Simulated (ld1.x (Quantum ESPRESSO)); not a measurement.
# A TM potential for samarium, from input to tests

Aim: build the potential from the settings below, then test how well it stands in for the atom: other configurations, scattering, ghost states and the plane-wave cutoff that it needs.

Method: ld1.x (Quantum ESPRESSO) 7.5, PBE, scalar-relativistic.

**1. The design**

The settings as typed:

- element: samarium (Sm, Z = 62)
- type: norm-conserving Troullier–Martins (Kleinman–Bylander form)
- frozen core: [Xe]
- valence charge: 8
- reference configuration: 4f5 5d1 6s2 6p0
- partial waves: 6s (bound): rc 3.40 bohr; 6p (bound, empty): rc 3.50 bohr; 5d (bound): rc 2.45 bohr; 4f (bound): rc 1.05 bohr
- local potential: all-electron potential smoothed inside 1.10 bohr (lloc = -2)
- core correction: Bessel-smoothed model core, default radius (core density twice the valence density)

**2. Generating the potential**

The input, Sm.in:

```
 &input
   title='Sm', zed=62., rel=1, dft='PBE', iswitch=3,
   config='[Xe] 4f5 5d1 6s2 6p0',
   nld=4, rlderiv=3.80, eminld=-3.0, emaxld=5.0, deld=0.02
 /
 &inputp
   pseudotype=2, tm=.true., lloc=-2, rcloc=1.10,
   nlcc=.true., new_core_ps=.true.,
   file_pseudopw='Sm.UPF', file_wfcaegen='ae.wfc', file_wfcncgen='nc.wfc', file_beta='beta', file_chi='chi'
 /
4
6S  1  0   2.00   0.00  3.40  3.40  0.0
6P  2  1   0.00   0.00  3.50  3.50  0.0
5D  3  2   1.00   0.00  2.45  2.45  0.0
4F  4  3   5.00   0.00  1.05  1.05  0.0
 &test
   configts(1)='4f5 5d1 6s2 6p0'
 /
```

The run is started by

```bash
$ ld1.x < Sm.in > Sm.out
```

The output, Sm.out (without the banner and most projector matrices):

```text
     Program LD1 v.7.5
     --------------------------- All-electron run ----------------------------

     Sm
     scalar relativistic calculation

     atomic number is 62.00
     dft =PBE   lsd =0 sic =0 latt =0  beta=0.20 tr2=1.0E-14
     Exchange-correlation= PBE
                           (   1   4   3   4   0   0   0)
     mesh =1259 r(mesh) =  99.27220 a.u. xmin = -7.00 dx = 0.01250
     1 Ry =  13.60569312 eV, c = 137.03599908

     n l     nl                  e(Ry)          e(Ha)          e(eV)
     1 0     1S 1( 2.00)     -3431.3865     -1715.6933    -46686.3922
     2 0     2S 1( 2.00)      -561.1353      -280.5676     -7634.6346
     2 1     2P 1( 6.00)      -500.5678      -250.2839     -6810.5723
     3 0     3S 1( 2.00)      -123.3880       -61.6940     -1678.7794
     3 1     3P 1( 6.00)      -104.4579       -52.2289     -1421.2220
     4 0     4S 1( 2.00)       -24.9288       -12.4644      -339.1729
     4 1     4P 1( 6.00)       -18.6979        -9.3489      -254.3976
     3 2     3D 1(10.00)       -78.8396       -39.4198     -1072.6671
     5 0     5S 1( 2.00)        -3.4336        -1.7168       -46.7162
     5 1     5P 1( 6.00)        -1.9107        -0.9554       -25.9964
     4 2     4D 1(10.00)        -9.9553        -4.9776      -135.4482
     4 3     4F 1( 5.00)        -0.5851        -0.2926        -7.9608
     5 2     5D 1( 1.00)        -0.2014        -0.1007        -2.7408
     6 0     6S 1( 2.00)        -0.2936        -0.1468        -3.9947
     6 1     6P 1( 0.00)        -0.0982        -0.0491        -1.3363

     final scf error:  7.0E-15 reached in  36 iterations

     Etot =  -20854.215959 Ry,  -10427.107979 Ha, -283736.062657 eV

     Ekin =   22293.831632 Ry,   11146.915816 Ha,  303323.031722 eV
     Encl =  -50742.541886 Ry,  -25371.270943 Ha, -690387.453185 eV
     Eh   =    8064.311832 Ry,    4032.155916 Ha,  109720.552030 eV
     Exc  =    -469.817536 Ry,    -234.908768 Ha,   -6392.193224 eV

     normalization and overlap integrals

     s(1S/1S) =  1.000000  <r> =   0.0227  <r2> =    0.0007  r(max) =   0.0144
     s(2S/2S) =  1.000000  <r> =   0.0970  <r2> =    0.0111  r(max) =   0.0819
     s(2P/2P) =  1.000000  <r> =   0.0855  <r2> =    0.0089  r(max) =   0.0662
     s(3S/3S) =  1.000000  <r> =   0.2549  <r2> =    0.0743  r(max) =   0.2341
     s(3P/3P) =  1.000000  <r> =   0.2533  <r2> =    0.0744  r(max) =   0.2283
     s(4S/4S) =  1.000000  <r> =   0.5783  <r2> =    0.3773  r(max) =   0.5408
     s(4P/4P) =  1.000000  <r> =   0.6119  <r2> =    0.4257  r(max) =   0.5615
     s(3D/3D) =  1.000000  <r> =   0.2310  <r2> =    0.0628  r(max) =   0.1869
     s(5S/5S) =  1.000000  <r> =   1.3873  <r2> =    2.1637  r(max) =   1.2497
     s(5P/5P) =  1.000000  <r> =   1.6186  <r2> =    2.9754  r(max) =   1.4160
     s(4D/4D) =  1.000000  <r> =   0.6675  <r2> =    0.5167  r(max) =   0.5830
     s(4F/4F) =  1.000000  <r> =   0.9249  <r2> =    1.1280  r(max) =   0.6052
     s(5D/5D) =  1.000000  <r> =   2.8596  <r2> =   10.0661  r(max) =   2.0095
     s(6S/6S) =  1.000000  <r> =   4.0995  <r2> =   19.0865  r(max) =   3.4829
     s(6P/6P) =  1.000000  <r> =   5.7239  <r2> =   37.7718  r(max) =   4.6430

     ------------------------ End of All-electron run ------------------------

     --------------------- Generating NC pseudopotential ---------------------

      Generating local potential from pseudized AE potential:
      Matching radius rcloc =   1.1000
      Enforcing V''(0)=0 (lloc=-2)

      Local pseudo, rcloc= 1.103 Estimated cut-off energy=    26.11 Ry

      Computing core charge for nlcc:

       r > 2.33 : true rho core
      Core charge pseudized with two Bessel functions
      Integrated core pseudo-charge :  10.17

      Wfc   6S  rcut= 3.397  Using Troullier-Martins method

      Wfc   6P  rcut= 3.483  Using Troullier-Martins method

      Wfc   5D  rcut= 2.454  Using Troullier-Martins method

      Wfc   4F  rcut= 1.049  Using Troullier-Martins method

     ------------------- End of pseudopotential generation -------------------

     [... the all-electron block is printed once more ...]


     Computing logarithmic derivative in   3.77777
     Computing logarithmic derivative in   3.77777
     Computing the partial wave expansion
     R is outside the sphere for l=    0 j= 0.00
     R is outside the sphere for l=    1 j= 0.00
     R is outside the sphere for l=    2 j= 0.00
     R is outside the sphere for l=    3 j= 0.00

     ---------------------- Testing the pseudopotential ----------------------

     Sm
     scalar relativistic calculation

     atomic number is 62.00   valence charge is  8.00
     dft =PBE   lsd =0 sic =0 latt =0  beta=0.20 tr2=1.0E-14
     mesh =1259 r(mesh) =  99.27220 xmin = -7.00 dx = 0.01250

     n l     nl             e AE (Ry)        e PS (Ry)    De AE-PS (Ry)
     4 3     4F   1( 5.00)       -0.58511       -0.58504       -0.00007
     3 2     5D   1( 1.00)       -0.20144       -0.20144       -0.00000
     1 0     6S   1( 2.00)       -0.29360       -0.29360        0.00000
     2 1     6P   1( 0.00)       -0.09822       -0.09822       -0.00000

     eps = 1.0E-15  iter =  6

     Etot =  -20854.215959 Ry,  -10427.107979 Ha, -283736.062657 eV
     Etotps =   -50.278419 Ry,     -25.139209 Ha,    -684.072739 eV

     Ekin =     151.691020 Ry,      75.845510 Ha,    2063.861469 eV
     Encl =    -143.171439 Ry,     -71.585719 Ha,   -1947.946662 eV
     Ehrt =      36.746206 Ry,      18.373103 Ha,     499.957604 eV
     Ecxc =     -22.517156 Ry,     -11.258578 Ha,    -306.361515 eV
     (Ecc =     -11.078755 Ry,      -5.539378 Ha,    -150.734142 eV)
     Epseu=     -73.027050 Ry,     -36.513525 Ha,    -993.583635 eV

     ---------------------- End of pseudopotential test ----------------------
```

It took 3.5 s on 1 thread of Neoverse-V1, shared host. This counts the later configuration tests of the new file too.

All-electron and pseudo partial waves u(r) = r·R(r), from the program's wave files:

```
r (bohr)    5d AE   5d PS    6s AE   6s PS
   0.175   0.1588  0.0025  -0.1078  0.0097
   0.350  -0.1489  0.0192   0.0966  0.0201
   0.525  -0.2659  0.0602   0.1368  0.0318
   0.700  -0.1448  0.1287  -0.0372  0.0454
   0.875   0.0543  0.2195  -0.1953  0.0619
   1.050   0.2432  0.3214  -0.2600  0.0822
   1.225   0.3928  0.4205  -0.2393  0.1071
   1.400   0.4992  0.5047  -0.1630  0.1375
   1.575   0.5675  0.5665  -0.0586  0.1740
   1.750   0.6058  0.6044   0.0536  0.2166
   1.925   0.6217  0.6212   0.1613  0.2646
   2.100   0.6218  0.6217   0.2577  0.3162
   2.275   0.6111  0.6111   0.3399  0.3688
   2.450   0.5933  0.5933   0.4071  0.4191
   2.625   0.5711  0.5711   0.4601  0.4640
   2.800   0.5465  0.5465   0.5003  0.5012
   2.975   0.5207  0.5207   0.5291  0.5292
   3.150   0.4946  0.4946   0.5481  0.5481
   3.325   0.4685  0.4685   0.5585  0.5585
   3.500   0.4428  0.4428   0.5617  0.5617
   3.675   0.4177  0.4177   0.5588  0.5588
   3.850   0.3933  0.3933   0.5508  0.5508
   4.025   0.3696  0.3696   0.5384  0.5384
   4.200   0.3467  0.3467   0.5228  0.5228
   4.375   0.3247  0.3247   0.5044  0.5044
   4.550   0.3036  0.3036   0.4841  0.4841
```

**3. Configuration tests**

The input, Sm.test.in:

```
 &input
   title='Sm', zed=62., rel=1, dft='PBE', iswitch=2,
   config='[Xe] 4f5 5d1 6s2 6p0'
 /
 &test
   file_pseudo='Sm.UPF', nconf=8,
   configts(1)='4f5 5d1 6s2 6p0',
   configts(2)='4f6 5d0 6s2 6p0',
   configts(3)='4f6 5d0 6s1 6p0',
   configts(4)='4f6 5d0 6s0 6p0',
   configts(5)='4f6 5d0 6s1 6p1',
   configts(6)='4f5 5d0 6s0 6p0',
   configts(7)='4f6 5d1 6s1 6p0',
   configts(8)='4f6 5d1 6s0 6p0'
 /
```

The run is started by

```bash
$ ld1.x < Sm.test.in > Sm.test.out
```

Sm.test.out, the pseudopotential blocks, each with the warnings that came before it:

```text
     ---------------------- Testing the pseudopotential ----------------------

     Sm
     scalar relativistic calculation

     atomic number is 62.00   valence charge is  8.00
     dft =PBE   lsd =0 sic =0 latt =0  beta=0.20 tr2=1.0E-14
     mesh =1259 r(mesh) =  99.27220 xmin = -7.00 dx = 0.01250

     n l     nl             e AE (Ry)        e PS (Ry)    De AE-PS (Ry)
     4 3     4F   1( 5.00)       -0.58511       -0.58504       -0.00007
     3 2     5D   1( 1.00)       -0.20144       -0.20144       -0.00000
     1 0     6S   1( 2.00)       -0.29360       -0.29360        0.00000
     2 1     6P   1( 0.00)       -0.09822       -0.09822       -0.00000

     eps = 2.3E-16  iter =  6

     Etot =  -20854.215959 Ry,  -10427.107979 Ha, -283736.062657 eV
     Etotps =   -50.278419 Ry,     -25.139210 Ha,    -684.072740 eV

     Ekin =     151.691020 Ry,      75.845510 Ha,    2063.861473 eV
     Encl =    -143.171439 Ry,     -71.585719 Ha,   -1947.946662 eV
     Ehrt =      36.746206 Ry,      18.373103 Ha,     499.957603 eV
     Ecxc =     -22.517156 Ry,     -11.258578 Ha,    -306.361515 eV
     (Ecc =     -11.078755 Ry,      -5.539378 Ha,    -150.734142 eV)
     Epseu=     -73.027051 Ry,     -36.513525 Ha,    -993.583639 eV

     ---------------------- End of pseudopotential test ----------------------

     BEWARE! Errors in PS-KS equations
     Warning: n=1, l=0 expected 0 nodes, found 2
     Warning: n=2, l=1 expected 0 nodes, found 4
     Warning: n=3, l=2 expected 0 nodes, found 2
     ---------------------- Testing the pseudopotential ----------------------

     Sm
     [...]
     n l     nl             e AE (Ry)        e PS (Ry)    De AE-PS (Ry)
     4 3     4F   1( 6.00)       -0.18154       -0.13666       -0.04489  !
     3 2     5D   1( 0.00)       -0.12361       -0.12361        0.00000
     1 0     6S   1( 2.00)       -0.26329       -0.34227        0.07899  !
     2 1     6P   1( 0.00)       -0.08879       -0.08879        0.00000

     eps = 9.8E-15  iter = 30

     Etot =  -20854.432852 Ry,  -10427.216426 Ha, -283739.013644 eV
     Etotps =   -12.583242 Ry,      -6.291621 Ha,    -171.203735 eV
     dEtot_ae =      -0.216894 Ry
     dEtot_ps =      37.695177 Ry,   Delta E=     -37.912070 Ry

     [...]
     ---------------------- End of pseudopotential test ----------------------

     BEWARE! Errors in PS-KS equations
     ---------------------- Testing the pseudopotential ----------------------

     Sm
     [...]
     n l     nl             e AE (Ry)        e PS (Ry)    De AE-PS (Ry)
     4 3     4F   1( 6.00)       -0.62951       -1.04905        0.41954  !
     3 2     5D   1( 0.00)       -0.52929       -0.68807        0.15879  !
     1 0     6S   1( 1.00)       -0.61881       -0.61881        0.00000
     2 1     6P   1( 0.00)       -0.39011       -0.39011        0.00000

     eps = 4.4E-15  iter = 27

     Etot =  -20853.995804 Ry,  -10426.997902 Ha, -283733.067302 eV
     Etotps =   -49.798821 Ry,     -24.899410 Ha,    -677.547475 eV
     dEtot_ae =       0.220155 Ry
     dEtot_ps =       0.479598 Ry,   Delta E=      -0.259444 Ry

     [...]
     ---------------------- End of pseudopotential test ----------------------

     ---------------------- Testing the pseudopotential ----------------------

     Sm
     [...]
     n l     nl             e AE (Ry)        e PS (Ry)    De AE-PS (Ry)
     4 3     4F   1( 6.00)       -1.15469       -1.04905       -0.10564  !
     3 2     5D   1( 0.00)       -1.00111       -0.98665       -0.01447  !
     1 0     6S   1( 0.00)       -1.01278       -1.02444        0.01166  !
     2 1     6P   1( 0.00)       -0.72086       -0.72086        0.00000

     eps = 1.9E-15  iter = 10

     Etot =  -20853.180749 Ry,  -10426.590375 Ha, -283721.977913 eV
     Etotps =   -49.180012 Ry,     -24.590006 Ha,    -669.128154 eV
     dEtot_ae =       1.035210 Ry
     dEtot_ps =       1.098407 Ry,   Delta E=      -0.063197 Ry

     [...]
     ---------------------- End of pseudopotential test ----------------------

     BEWARE! Errors in PS-KS equations
     ---------------------- Testing the pseudopotential ----------------------

     Sm
     [...]
     n l     nl             e AE (Ry)        e PS (Ry)    De AE-PS (Ry)
     4 3     4F   1( 6.00)       -0.27499       -0.61675        0.34176  !
     3 2     5D   1( 0.00)       -0.19437       -0.18685       -0.00752  !
     1 0     6S   1( 1.00)       -0.31544       -0.59698        0.28154  !
     2 1     6P   1( 1.00)       -0.13114       -0.44289        0.31175  !

     eps = 8.6E-15  iter = 52

     Etot =  -20854.253460 Ry,  -10427.126730 Ha, -283736.572888 eV
     Etotps =   -50.368833 Ry,     -25.184417 Ha,    -685.302886 eV
     dEtot_ae =      -0.037501 Ry
     dEtot_ps =      -0.090414 Ry,   Delta E=       0.052913 Ry

     [...]
     ---------------------- End of pseudopotential test ----------------------

     ---------------------- Testing the pseudopotential ----------------------

     Sm
     [...]
     n l     nl             e AE (Ry)        e PS (Ry)    De AE-PS (Ry)
     4 3     4F   1( 5.00)       -2.38289       -2.43732        0.05443  !
     3 2     5D   1( 0.00)       -1.79694       -1.83226        0.03532  !
     1 0     6S   1( 0.00)       -1.61280       -1.61280        0.00000
     2 1     6P   1( 0.00)       -1.23667       -1.23667        0.00000

     eps = 2.1E-17  iter =  7

     Etot =  -20851.428368 Ry,  -10425.714184 Ha, -283698.135557 eV
     Etotps =   -47.469897 Ry,     -23.734949 Ha,    -645.860852 eV
     dEtot_ae =       2.787590 Ry
     dEtot_ps =       2.808522 Ry,   Delta E=      -0.020931 Ry

     [...]
     ---------------------- End of pseudopotential test ----------------------

     BEWARE! Errors in PS-KS equations
     ---------------------- Testing the pseudopotential ----------------------

     Sm
     [...]
     n l     nl             e AE (Ry)        e PS (Ry)    De AE-PS (Ry)
     4 3     4F   1( 6.00)       -0.10782       -0.00000       -0.10782  !
     3 2     5D   1( 1.00)       -0.08323       -0.00000       -0.08323  !
     1 0     6S   1( 1.00)       -0.23703       -0.23188       -0.00515  !
     2 1     6P   1( 0.00)       -0.07784       -0.07784        0.00000

     eps = 9.2E-15  iter = 90

     Etot =  -20854.285310 Ry,  -10427.142655 Ha, -283737.006224 eV
     Etotps =   -11.310634 Ry,      -5.655317 Ha,    -153.889011 eV
     dEtot_ae =      -0.069351 Ry
     dEtot_ps =      38.967785 Ry,   Delta E=     -39.037136 Ry

     [...]
     ---------------------- End of pseudopotential test ----------------------

     ---------------------- Testing the pseudopotential ----------------------

     Sm
     [...]
     n l     nl             e AE (Ry)        e PS (Ry)    De AE-PS (Ry)
     4 3     4F   1( 6.00)       -0.50218       -0.40223       -0.09995  !
     3 2     5D   1( 1.00)       -0.44386       -0.43444       -0.00941  !
     1 0     6S   1( 0.00)       -0.56043       -0.56043        0.00000
     2 1     6P   1( 0.00)       -0.34764       -0.35882        0.01117  !

     eps = 7.5E-17  iter = 15

     Etot =  -20853.892443 Ry,  -10426.946222 Ha, -283731.661004 eV
     Etotps =   -49.877909 Ry,     -24.938955 Ha,    -678.623527 eV
     dEtot_ae =       0.323516 Ry
     dEtot_ps =       0.400510 Ry,   Delta E=      -0.076994 Ry

     [...]
     ---------------------- End of pseudopotential test ----------------------
```

4 tests gave no usable energy difference (4f6 5d0 6s2 6p0; 4f6 5d0 6s1 6p0; 4f6 5d0 6s1 6p1; 4f6 5d1 6s1 6p0).

Energies count from the reference configuration 4f5 5d1 6s2 6p0; the error is all-electron less pseudo.

| valence configuration | charge | ΔE all-electron (eV) | error AE − PS (meV) |
| --- | --- | --- | --- |
| 4f6 5d0 6s0 6p0 | +2 | 14.085 | -860 |
| 4f5 5d0 6s0 6p0 | +3 | 37.927 | -285 |
| 4f6 5d1 6s0 6p0 | +1 | 4.402 | -1048 |

**4. Does it scatter like the atom?**

Taken from the files of the generation run. The phase is arctan(r·u′/u) with u = r·R, unwrapped, with energies in Ry. A pole is an energy at which the radial function vanishes at the test radius. The pseudo phase is shifted by a multiple of π to meet the all-electron one at the reference energy. Levels narrower than the energy grid can be missing from the poles. The last column is the largest difference on the grid between −1 and +1 Ry.

```tsv
channel	radius (bohr)	reference (Ry)	poles AE	poles PS	window around the reference with phases within 0.05 rad (Ry)	largest difference near zero (rad)
s	3.78	-0.29	0.75	-0.57, 0.80, 4.93	-0.5 to 2.2	3.118
p	3.78	-0.10	-1.89, 1.56	0.73, 2.65	-1.7 to 0.1	0.339
d	3.78	-0.20	0.07, 3.09	0.07, 2.96	below 1.2	0.008
f	3.78	-0.59	-0.58, 1.99	-0.58, 2.01	below 3.2	0.010
```

Phases (rad) along the scan:

```
E (Ry)    s AE    s PS    p AE    p PS
 -3.00   1.403   4.540   1.403  -1.734
 -2.52   1.381   4.520   1.380  -1.751
 -2.04   1.351   4.489   1.292  -1.774
 -1.56   1.301   4.437  -1.778  -1.807
 -1.08   1.197   4.327  -1.847  -1.863
 -0.60   0.825   3.696  -1.966  -1.977
 -0.12  -0.955  -0.948  -2.367  -2.367
  0.36  -1.454  -1.444  -3.980  -4.133
  0.84  -1.591  -1.580  -4.522  -4.861
  1.32  -1.678  -1.665  -4.669  -7.375
  1.80  -1.783  -1.761  -4.749  -7.715
  2.28  -2.024  -1.972  -4.819  -7.809
  2.76  -3.369  -3.222  -4.916  -7.866
  3.24  -4.369  -4.377  -5.158  -7.914
  3.72  -4.555  -4.569  -6.612  -7.970
  4.20  -4.631  -4.646  -7.536  -8.063
  4.68  -4.677  -4.693  -7.704  -8.354
```

**5. Plane-wave convergence, by spherical Bessel functions**

A separate test, outside the generator: the pseudo-atom's Hamiltonian at the reference potential is diagonalised in spherical Bessel functions j_l(qr) that vanish at 20 bohr, with q² up to the cutoff.

All-electron valence levels (Ry): 6s -0.2936, 6p -0.0982, 5d -0.2014, 4f -0.5851. The lowest levels of each channel (Ry) by cutoff; the last column sums, over occupied levels, occupation times the distance from the level at 400 Ry. A positive value at high cutoff is not a bound level.

```
cutoff (Ry)      s #1     s #2     s #3     p #1     p #2     d #1     f #1  Σ f·Δε (mRy)
          8   -9.2735  -0.2932   0.0000  -1.8136  -0.0978  -0.1601   0.0943        3437.5
         18  -12.8202  -0.2936  -0.0003  -4.8943  -0.0982  -0.2012   0.0943        3395.6
         35  -13.5213  -0.3278  -0.2936  -6.3039  -0.0982  -0.2014   0.0942        3395.3
         55  -13.5497  -0.5685  -0.2936  -6.4295  -0.0982  -0.2014   0.0942        3395.2
         90  -13.5514  -0.5777  -0.2936  -6.4324  -0.0982  -0.2014   0.0942        3395.1
        140  -13.5517  -0.5785  -0.2936  -6.4330  -0.0982  -0.2014   0.0936        3391.9
        230  -13.5517  -0.5785  -0.2936  -6.4330  -0.0982  -0.2014  -0.5614         117.0
        300  -13.5517  -0.5785  -0.2936  -6.4330  -0.0982  -0.2014  -0.5843           2.6
        400  -13.5517  -0.5785  -0.2936  -6.4330  -0.0982  -0.2014  -0.5848           0.0
```

The sum stays within 10 mRy from 300 Ry and within 1 mRy only somewhere over 300 Ry. The sum leaves out empty levels, which can need more. Ghost test: ghost states, bound below the all-electron valence or empty levels of the same l: s at -184.4 eV, p at -87.5 eV, s at -7.9 eV.

**6. Outcome**

```
                                                quantity                                              value
               cutoffs for 10 and 1 mRy, occupied levels                             300 Ry and over 300 Ry
                                            bound ghosts     s at -184.38 eV, p at -87.53 eV, s at -7.87 eV
                            largest test error (AE − PS)  -1048 meV, for 4f6 5d1 6s0 6p0 (4 tests unsolved)
largest phase difference near zero energy, channels read                                          3.118 rad
```

**Reading.** A bound ghost (s, p) makes it unfit for use: electrons can fall into a state that the atom doesn't have. By total energies transferability is poor: the largest error is 1048 meV on 4.4 eV, for 4f6 5d1 6s0 6p0. Of the tests 4 gave no usable energy difference, which is a warning in itself. By its cutoff, 300 Ry for the looser tolerance, it is very hard. The tighter tolerance needs over 300 Ry, and converged work needs a cutoff nearer that. The slowest occupied level is 4f: taken alone it needs 300 Ry to come within 1 mRy, against 18 Ry for 5d. Near zero energy the largest phase difference among the channels read is 3.12 rad, in the s channel. A step near π is an extra or missing state, not a misfit of shape. The pseudo curves have a pole with no partner nearby in the atom's: s at -0.57 Ry. These are tests on the free atom; a crystal test is still owed.
